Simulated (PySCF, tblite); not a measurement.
# ClGeHSe: diradical character, part 2 of 4

tblite 0.8.0 and PySCF 2.14.0. Atoms count from 0. Earlier steps stand in the parts before.

## (7) Diradical character: HF/def2-SVP, geometry of multiplicity 3

What the job is given:

```
{"job": {"kind": "bs", "xc": "HF", "basis": "def2-SVP", "rks": true, "grid": 1}, "charge": 0, "high_spin_multiplicity": 3}
Ge     0.757219     0.768478     0.312788
Cl     2.446642    -0.338429    -0.519753
Se    -1.272835    -0.345252     0.734182
H     -1.910557    -0.075252    -0.572925
```

Level: HF/def2-SVP high-spin, broken-symmetry and restricted single points, gas phase.

The program printed:

```text
high-spin state, multiplicity 3
final grid: 43232 points
cycle   1  E = -4934.5392927488  dE = -1.486e+00  |g| = 2.505e-01  |ddm| = 1.743e+00
cycle   2  E = -4934.5856965910  dE = -4.640e-02  |g| = 1.412e-01  |ddm| = 5.168e-01
cycle   3  E = -4934.5964136691  dE = -1.072e-02  |g| = 3.868e-02  |ddm| = 1.703e-01
cycle   4  E = -4934.5989850965  dE = -2.571e-03  |g| = 1.620e-02  |ddm| = 1.082e-01
cycle   5  E = -4934.5996246712  dE = -6.396e-04  |g| = 7.665e-03  |ddm| = 5.595e-02
cycle   6  E = -4934.5998543980  dE = -2.297e-04  |g| = 4.495e-03  |ddm| = 3.494e-02
cycle   7  E = -4934.5999680380  dE = -1.136e-04  |g| = 2.515e-03  |ddm| = 2.987e-02
cycle   8  E = -4934.6000064356  dE = -3.840e-05  |g| = 1.243e-03  |ddm| = 2.021e-02
cycle   9  E = -4934.6000149396  dE = -8.504e-06  |g| = 5.091e-04  |ddm| = 1.042e-02
cycle  10  E = -4934.6000159570  dE = -1.017e-06  |g| = 2.338e-04  |ddm| = 3.286e-03
cycle  11  E = -4934.6000161744  dE = -2.174e-07  |g| = 1.135e-04  |ddm| = 1.325e-03
cycle  12  E = -4934.6000162307  dE = -5.623e-08  |g| = 5.428e-05  |ddm| = 6.931e-04
cycle  13  E = -4934.6000162426  dE = -1.192e-08  |g| = 2.266e-05  |ddm| = 3.366e-04
cycle  14  E = -4934.6000162442  dE = -1.656e-09  |g| = 1.026e-05  |ddm| = 1.183e-04
converged SCF energy = -4934.6000162442

broken-symmetry state, M_S = 0, start: spins of the second site flipped
final grid: 23536 points
cycle   1  E = -4934.6082990197  dE = -3.160e-02  |g| = 5.566e-02  |ddm| = 3.353e-01
cycle   2  E = -4934.6190327135  dE = -1.073e-02  |g| = 3.376e-02  |ddm| = 1.910e-01
cycle   3  E = -4934.6252787875  dE = -6.246e-03  |g| = 2.120e-02  |ddm| = 1.880e-01
cycle   4  E = -4934.6272680103  dE = -1.989e-03  |g| = 1.361e-02  |ddm| = 1.047e-01
cycle   5  E = -4934.6286854168  dE = -1.417e-03  |g| = 6.240e-03  |ddm| = 1.311e-01
cycle   6  E = -4934.6290018990  dE = -3.165e-04  |g| = 3.389e-03  |ddm| = 6.596e-02
cycle   7  E = -4934.6290946609  dE = -9.276e-05  |g| = 1.620e-03  |ddm| = 4.041e-02
cycle   8  E = -4934.6291163693  dE = -2.171e-05  |g| = 6.366e-04  |ddm| = 2.388e-02
cycle   9  E = -4934.6291186231  dE = -2.254e-06  |g| = 2.409e-04  |ddm| = 8.412e-03
cycle  10  E = -4934.6291187972  dE = -1.742e-07  |g| = 1.222e-04  |ddm| = 1.006e-03
cycle  11  E = -4934.6291188570  dE = -5.974e-08  |g| = 5.803e-05  |ddm| = 6.338e-04
cycle  12  E = -4934.6291188732  dE = -1.619e-08  |g| = 2.719e-05  |ddm| = 4.923e-04
cycle  13  E = -4934.6291188763  dE = -3.090e-09  |g| = 1.531e-05  |ddm| = 1.731e-04
converged SCF energy = -4934.6291188763

<S^2> high spin = 2.0196, broken symmetry = 0.2851
E(HS) - E(BS) = 6387.29 cm-1
J_noodleman = -6387.29 cm-1
J_unprojected = -3193.64 cm-1
J_yamaguchi = -3682.54 cm-1

restricted closed-shell singlet
final grid: 23536 points
cycle   1  E = -4934.6265686270  dE = -6.661e-03  |g| = 4.417e-02  |ddm| = 2.893e-01
cycle   2  E = -4934.6273243682  dE = -7.557e-04  |g| = 2.204e-02  |ddm| = 7.973e-02
cycle   3  E = -4934.6274782580  dE = -1.539e-04  |g| = 7.546e-03  |ddm| = 2.627e-02
cycle   4  E = -4934.6275477835  dE = -6.953e-05  |g| = 2.510e-03  |ddm| = 2.527e-02
cycle   5  E = -4934.6275550394  dE = -7.256e-06  |g| = 9.430e-04  |ddm| = 8.190e-03
cycle   6  E = -4934.6275566691  dE = -1.630e-06  |g| = 3.887e-04  |ddm| = 4.564e-03
cycle   7  E = -4934.6275569836  dE = -3.145e-07  |g| = 1.911e-04  |ddm| = 1.945e-03
cycle   8  E = -4934.6275570837  dE = -1.001e-07  |g| = 7.101e-05  |ddm| = 1.331e-03
cycle   9  E = -4934.6275570965  dE = -1.283e-08  |g| = 2.725e-05  |ddm| = 4.783e-04
cycle  10  E = -4934.6275570980  dE = -1.466e-09  |g| = 1.073e-05  |ddm| = 1.554e-04
converged SCF energy = -4934.6275570980
```

Wall time 1.7 s (1 thread of AMD EPYC 7R43, shared host); peak memory 0.39 GiB.

J and the spin gap of this run are not to be taken as properties: the broken-symmetry state has ⟨S²⟩ 0.29 where antiparallel sites give about 1.0, so the electrons meant to stay apart are largely paired.

From this job:

```tsv
quantity	value
closed shell less high spin	-17.3 kcal/mol
```

## (8) Diradical character: B3LYP/def2-SVP, geometry of multiplicity 3

What the job is given:

```
{"job": {"kind": "bs", "xc": "B3LYP", "basis": "def2-SVP", "rks": true, "grid": 1}, "charge": 0, "high_spin_multiplicity": 3}
Ge     0.757219     0.768478     0.312788
Cl     2.446642    -0.338429    -0.519753
Se    -1.272835    -0.345252     0.734182
H     -1.910557    -0.075252    -0.572925
```

Method: B3LYP/def2-SVP high-spin, broken-symmetry and restricted single points, gas phase.

The program printed:

```text
high-spin state, multiplicity 3
final grid: 23536 points
cycle   1  E = -4938.7384842720  dE = -2.832e-02  |g| = 1.479e-01  |ddm| = 4.948e-01
cycle   2  E = -4938.7393380598  dE = -8.538e-04  |g| = 1.267e-01  |ddm| = 1.835e-01
cycle   3  E = -4938.7435054191  dE = -4.167e-03  |g| = 2.014e-02  |ddm| = 1.196e-01
cycle   4  E = -4938.7437820577  dE = -2.766e-04  |g| = 5.162e-03  |ddm| = 3.384e-02
cycle   5  E = -4938.7438172224  dE = -3.516e-05  |g| = 2.418e-03  |ddm| = 1.701e-02
cycle   6  E = -4938.7438294936  dE = -1.227e-05  |g| = 9.322e-04  |ddm| = 1.287e-02
cycle   7  E = -4938.7438311827  dE = -1.689e-06  |g| = 5.347e-04  |ddm| = 4.754e-03
cycle   8  E = -4938.7438316209  dE = -4.382e-07  |g| = 1.618e-04  |ddm| = 2.360e-03
cycle   9  E = -4938.7438316888  dE = -6.794e-08  |g| = 5.863e-05  |ddm| = 9.740e-04
cycle  10  E = -4938.7438316968  dE = -7.918e-09  |g| = 2.834e-05  |ddm| = 3.432e-04
converged SCF energy = -4938.7438316968

broken-symmetry state, M_S = 0, start: spins of the second site flipped
final grid: 23536 points
cycle   1  E = -4938.7831043480  dE = -5.012e-02  |g| = 8.642e-02  |ddm| = 8.768e-01
cycle   2  E = -4938.7844818630  dE = -1.378e-03  |g| = 1.197e-01  |ddm| = 3.745e-01
cycle   3  E = -4938.7944305555  dE = -9.949e-03  |g| = 1.913e-02  |ddm| = 1.962e-01
cycle   4  E = -4938.7957571692  dE = -1.327e-03  |g| = 1.211e-02  |ddm| = 1.029e-01
cycle   5  E = -4938.7966792518  dE = -9.221e-04  |g| = 7.769e-03  |ddm| = 1.042e-01
cycle   6  E = -4938.7972506210  dE = -5.714e-04  |g| = 4.866e-03  |ddm| = 1.160e-01
cycle   7  E = -4938.7973971184  dE = -1.465e-04  |g| = 2.300e-03  |ddm| = 7.004e-02
cycle   8  E = -4938.7974131164  dE = -1.600e-05  |g| = 4.571e-04  |ddm| = 2.317e-02
cycle   9  E = -4938.7974137738  dE = -6.574e-07  |g| = 1.991e-04  |ddm| = 5.056e-03
cycle  10  E = -4938.7974138087  dE = -3.488e-08  |g| = 6.070e-05  |ddm| = 5.651e-04
cycle  11  E = -4938.7974138135  dE = -4.860e-09  |g| = 3.449e-05  |ddm| = 2.356e-04
converged SCF energy = -4938.7974138135

<S^2> high spin = 2.0049, broken symmetry = 0.0000
E(HS) - E(BS) = 11759.92 cm-1
J_noodleman = -11759.92 cm-1
J_unprojected = -5879.96 cm-1
J_yamaguchi = -5865.72 cm-1

restricted closed-shell singlet
final grid: 23536 points
cycle   1  E = -4938.7806643517  dE =  6.247e-03  |g| = 2.314e-01  |ddm| = 5.963e-01
cycle   2  E = -4938.7627355806  dE =  1.793e-02  |g| = 3.500e-01  |ddm| = 7.934e-01
cycle   3  E = -4938.7972900911  dE = -3.455e-02  |g| = 2.164e-02  |ddm| = 4.559e-01
cycle   4  E = -4938.7974012098  dE = -1.111e-04  |g| = 7.093e-03  |ddm| = 3.645e-02
cycle   5  E = -4938.7974119521  dE = -1.074e-05  |g| = 2.464e-03  |ddm| = 1.175e-02
cycle   6  E = -4938.7974137283  dE = -1.776e-06  |g| = 5.094e-04  |ddm| = 3.951e-03
cycle   7  E = -4938.7974138112  dE = -8.289e-08  |g| = 8.016e-05  |ddm| = 8.380e-04
cycle   8  E = -4938.7974138145  dE = -3.278e-09  |g| = 2.243e-05  |ddm| = 2.081e-04
converged SCF energy = -4938.7974138145
```

It took 4.7 s on 1 thread of AMD EPYC 7R43, shared host; peak memory 0.4 GiB.

The broken-symmetry state collapsed to a closed shell, so its J has no meaning.

Key values:

```tsv
quantity	value
closed shell less high spin	-33.6 kcal/mol
```

## (9) Diradical character: M06-2X/def2-SVP, geometry of multiplicity 3

What the job is given:

```
{"job": {"kind": "bs", "xc": "M06-2X", "basis": "def2-SVP", "rks": true, "grid": 2}, "charge": 0, "high_spin_multiplicity": 3}
Ge     0.757219     0.768478     0.312788
Cl     2.446642    -0.338429    -0.519753
Se    -1.272835    -0.345252     0.734182
H     -1.910557    -0.075252    -0.572925
```

Method: M06-2X/def2-SVP high-spin, broken-symmetry and restricted single points, gas phase.

The program printed:

```text
high-spin state, multiplicity 3
final grid: 43232 points
cycle   1  E = -4938.6743500583  dE = -1.026e-02  |g| = 3.773e-02  |ddm| = 2.143e-01
cycle   2  E = -4938.6750429980  dE = -6.929e-04  |g| = 2.216e-02  |ddm| = 7.240e-02
cycle   3  E = -4938.6752572124  dE = -2.142e-04  |g| = 4.912e-03  |ddm| = 2.433e-02
cycle   4  E = -4938.6752845645  dE = -2.735e-05  |g| = 2.736e-03  |ddm| = 1.280e-02
cycle   5  E = -4938.6752909284  dE = -6.364e-06  |g| = 8.091e-04  |ddm| = 5.611e-03
cycle   6  E = -4938.6752925513  dE = -1.623e-06  |g| = 3.314e-04  |ddm| = 3.361e-03
cycle   7  E = -4938.6752930331  dE = -4.819e-07  |g| = 1.819e-04  |ddm| = 1.901e-03
cycle   8  E = -4938.6752932113  dE = -1.781e-07  |g| = 5.321e-05  |ddm| = 1.557e-03
cycle   9  E = -4938.6752932296  dE = -1.837e-08  |g| = 1.802e-05  |ddm| = 5.706e-04
cycle  10  E = -4938.6752932306  dE = -9.932e-10  |g| = 7.959e-06  |ddm| = 1.005e-04
converged SCF energy = -4938.6752932306

broken-symmetry state, M_S = 0, start: spins of the second site flipped
final grid: 43232 points
cycle   1  E = -4938.6987936448  dE = -3.854e-02  |g| = 5.729e-02  |ddm| = 5.240e-01
cycle   2  E = -4938.7089831856  dE = -1.019e-02  |g| = 3.851e-02  |ddm| = 2.654e-01
cycle   3  E = -4938.7121230779  dE = -3.140e-03  |g| = 2.361e-02  |ddm| = 1.166e-01
cycle   4  E = -4938.7151632405  dE = -3.040e-03  |g| = 1.233e-02  |ddm| = 1.660e-01
cycle   5  E = -4938.7164261010  dE = -1.263e-03  |g| = 8.689e-03  |ddm| = 1.162e-01
cycle   6  E = -4938.7171596836  dE = -7.336e-04  |g| = 5.104e-03  |ddm| = 1.117e-01
cycle   7  E = -4938.7174842931  dE = -3.246e-04  |g| = 3.101e-03  |ddm| = 8.824e-02
cycle   8  E = -4938.7176093146  dE = -1.250e-04  |g| = 2.089e-03  |ddm| = 5.732e-02
cycle   9  E = -4938.7176906357  dE = -8.132e-05  |g| = 1.308e-03  |ddm| = 6.317e-02
cycle  10  E = -4938.7177190673  dE = -2.843e-05  |g| = 7.759e-04  |ddm| = 3.720e-02
cycle  11  E = -4938.7177399083  dE = -2.084e-05  |g| = 5.244e-04  |ddm| = 4.657e-02
cycle  12  E = -4938.7177466587  dE = -6.750e-06  |g| = 3.621e-04  |ddm| = 2.686e-02
cycle  13  E = -4938.7177507714  dE = -4.113e-06  |g| = 2.249e-04  |ddm| = 3.212e-02
cycle  14  E = -4938.7177514275  dE = -6.561e-07  |g| = 1.082e-04  |ddm| = 2.190e-02
cycle  15  E = -4938.7177513604  dE =  6.704e-08  |g| = 6.847e-05  |ddm| = 1.028e-02
cycle  16  E = -4938.7177513368  dE =  2.364e-08  |g| = 4.385e-05  |ddm| = 9.528e-04
cycle  17  E = -4938.7177514412  dE = -1.044e-07  |g| = 2.647e-05  |ddm| = 5.198e-03
cycle  18  E = -4938.7177514549  dE = -1.370e-08  |g| = 9.175e-06  |ddm| = 1.663e-03
cycle  19  E = -4938.7177514578  dE = -2.850e-09  |g| = 2.904e-06  |ddm| = 7.758e-04
converged SCF energy = -4938.7177514578

<S^2> high spin = 2.0069, broken symmetry = 0.0000
E(HS) - E(BS) = 9318.50 cm-1
J_noodleman = -9318.50 cm-1
J_unprojected = -4659.25 cm-1
J_yamaguchi = -4643.13 cm-1

restricted closed-shell singlet
final grid: 43232 points
cycle   1  E = -4938.7154554456  dE = -5.083e-03  |g| = 9.418e-02  |ddm| = 3.626e-01
cycle   2  E = -4938.7158973369  dE = -4.419e-04  |g| = 9.096e-02  |ddm| = 2.229e-01
cycle   3  E = -4938.7177401306  dE = -1.843e-03  |g| = 6.446e-03  |ddm| = 1.021e-01
cycle   4  E = -4938.7177493673  dE = -9.237e-06  |g| = 1.858e-03  |ddm| = 7.894e-03
cycle   5  E = -4938.7177510935  dE = -1.726e-06  |g| = 5.997e-04  |ddm| = 3.602e-03
cycle   6  E = -4938.7177514143  dE = -3.207e-07  |g| = 1.996e-04  |ddm| = 2.035e-03
cycle   7  E = -4938.7177514486  dE = -3.437e-08  |g| = 6.672e-05  |ddm| = 5.973e-04
cycle   8  E = -4938.7177514570  dE = -8.346e-09  |g| = 3.209e-05  |ddm| = 3.801e-04
converged SCF energy = -4938.7177514570
```

Wall time 12 s (1 thread of AMD EPYC 7R43, shared host); peak memory 0.4 GiB.

The broken-symmetry state collapsed to a closed shell, so its J has no meaning.

In short:

```tsv
quantity	value
closed shell less high spin	-26.6 kcal/mol
```

## (10) Diradical character: LDA/def2-SVP, grid 1, geometry of multiplicity 3

What the job is given:

```
{"job": {"kind": "bs", "xc": "LDA", "basis": "def2-SVP", "rks": true, "grid": 1}, "charge": 0, "high_spin_multiplicity": 3}
Ge     0.757219     0.768478     0.312788
Cl     2.446642    -0.338429    -0.519753
Se    -1.272835    -0.345252     0.734182
H     -1.910557    -0.075252    -0.572925
```

Method: LDA/def2-SVP high-spin, broken-symmetry and restricted single points, gas phase.

The program printed:

```text
high-spin state, multiplicity 3
final grid: 23536 points
cycle   1  E = -4930.5531998088  dE = -1.284e+00  |g| = 4.265e-01  |ddm| = 1.726e+00
cycle   2  E = -4930.3176263898  dE =  2.356e-01  |g| = 7.743e-01  |ddm| = 1.151e+00
cycle   3  E = -4930.5823126179  dE = -2.647e-01  |g| = 1.780e-01  |ddm| = 1.058e+00
cycle   4  E = -4930.6046014078  dE = -2.229e-02  |g| = 3.855e-02  |ddm| = 2.991e-01
cycle   5  E = -4930.6041978679  dE =  4.035e-04  |g| = 4.039e-02  |ddm| = 1.338e-01
cycle   6  E = -4930.6053728205  dE = -1.175e-03  |g| = 1.034e-02  |ddm| = 1.043e-01
cycle   7  E = -4930.6054827849  dE = -1.100e-04  |g| = 1.422e-03  |ddm| = 2.364e-02
cycle   8  E = -4930.6054842327  dE = -1.448e-06  |g| = 4.954e-04  |ddm| = 3.099e-03
cycle   9  E = -4930.6054843875  dE = -1.548e-07  |g| = 1.529e-04  |ddm| = 9.328e-04
cycle  10  E = -4930.6054844077  dE = -2.016e-08  |g| = 1.963e-05  |ddm| = 2.897e-04
cycle  11  E = -4930.6054844078  dE = -1.364e-10  |g| = 1.250e-05  |ddm| = 7.446e-05
converged SCF energy = -4930.6054844078

broken-symmetry state, M_S = 0, start: spins of the second site flipped
final grid: 23536 points
cycle   1  E = -4930.6498453951  dE = -5.337e-02  |g| = 1.157e-01  |ddm| = 1.288e+00
cycle   2  E = -4930.6177780314  dE =  3.207e-02  |g| = 2.486e-01  |ddm| = 5.695e-01
cycle   3  E = -4930.6612999555  dE = -4.352e-02  |g| = 2.689e-02  |ddm| = 4.116e-01
cycle   4  E = -4930.6618094011  dE = -5.094e-04  |g| = 1.065e-02  |ddm| = 7.435e-02
cycle   5  E = -4930.6618993396  dE = -8.994e-05  |g| = 4.806e-03  |ddm| = 3.282e-02
cycle   6  E = -4930.6619284012  dE = -2.906e-05  |g| = 2.628e-03  |ddm| = 2.037e-02
cycle   7  E = -4930.6619375863  dE = -9.185e-06  |g| = 1.371e-03  |ddm| = 1.237e-02
cycle   8  E = -4930.6619394458  dE = -1.860e-06  |g| = 6.955e-04  |ddm| = 5.531e-03
cycle   9  E = -4930.6619399260  dE = -4.801e-07  |g| = 9.138e-05  |ddm| = 2.376e-03
cycle  10  E = -4930.6619399332  dE = -7.206e-09  |g| = 3.157e-05  |ddm| = 3.099e-04
converged SCF energy = -4930.6619399332

<S^2> high spin = 2.0018, broken symmetry = 0.0000
E(HS) - E(BS) = 12390.56 cm-1
J_noodleman = -12390.56 cm-1
J_unprojected = -6195.28 cm-1
J_yamaguchi = -6189.68 cm-1

restricted closed-shell singlet
final grid: 23536 points
cycle   1  E = -4930.6146773315  dE =  3.471e-02  |g| = 3.678e-01  |ddm| = 8.261e-01
cycle   2  E = -4930.4977456704  dE =  1.169e-01  |g| = 7.085e-01  |ddm| = 1.561e+00
cycle   3  E = -4930.6607956506  dE = -1.630e-01  |g| = 5.369e-02  |ddm| = 1.013e+00
cycle   4  E = -4930.6613544509  dE = -5.588e-04  |g| = 4.020e-02  |ddm| = 1.570e-01
cycle   5  E = -4930.6618769473  dE = -5.225e-04  |g| = 1.375e-02  |ddm| = 7.969e-02
cycle   6  E = -4930.6619388601  dE = -6.191e-05  |g| = 2.003e-03  |ddm| = 1.973e-02
cycle   7  E = -4930.6619398243  dE = -9.642e-07  |g| = 4.802e-04  |ddm| = 3.603e-03
cycle   8  E = -4930.6619399191  dE = -9.479e-08  |g| = 1.819e-04  |ddm| = 1.400e-03
cycle   9  E = -4930.6619399336  dE = -1.455e-08  |g| = 2.949e-05  |ddm| = 4.505e-04
cycle  10  E = -4930.6619399340  dE = -3.547e-10  |g| = 6.781e-06  |ddm| = 8.055e-05
converged SCF energy = -4930.6619399340
```

It took 9.2 s on 1 thread of AMD EPYC 7R43, shared host; peak memory 0.4 GiB.

The broken-symmetry state collapsed to a closed shell, so its J has no meaning.

From this job:

```tsv
quantity	value
closed shell less high spin	-35.4 kcal/mol
```

(Part 2 of 4 ends here.)
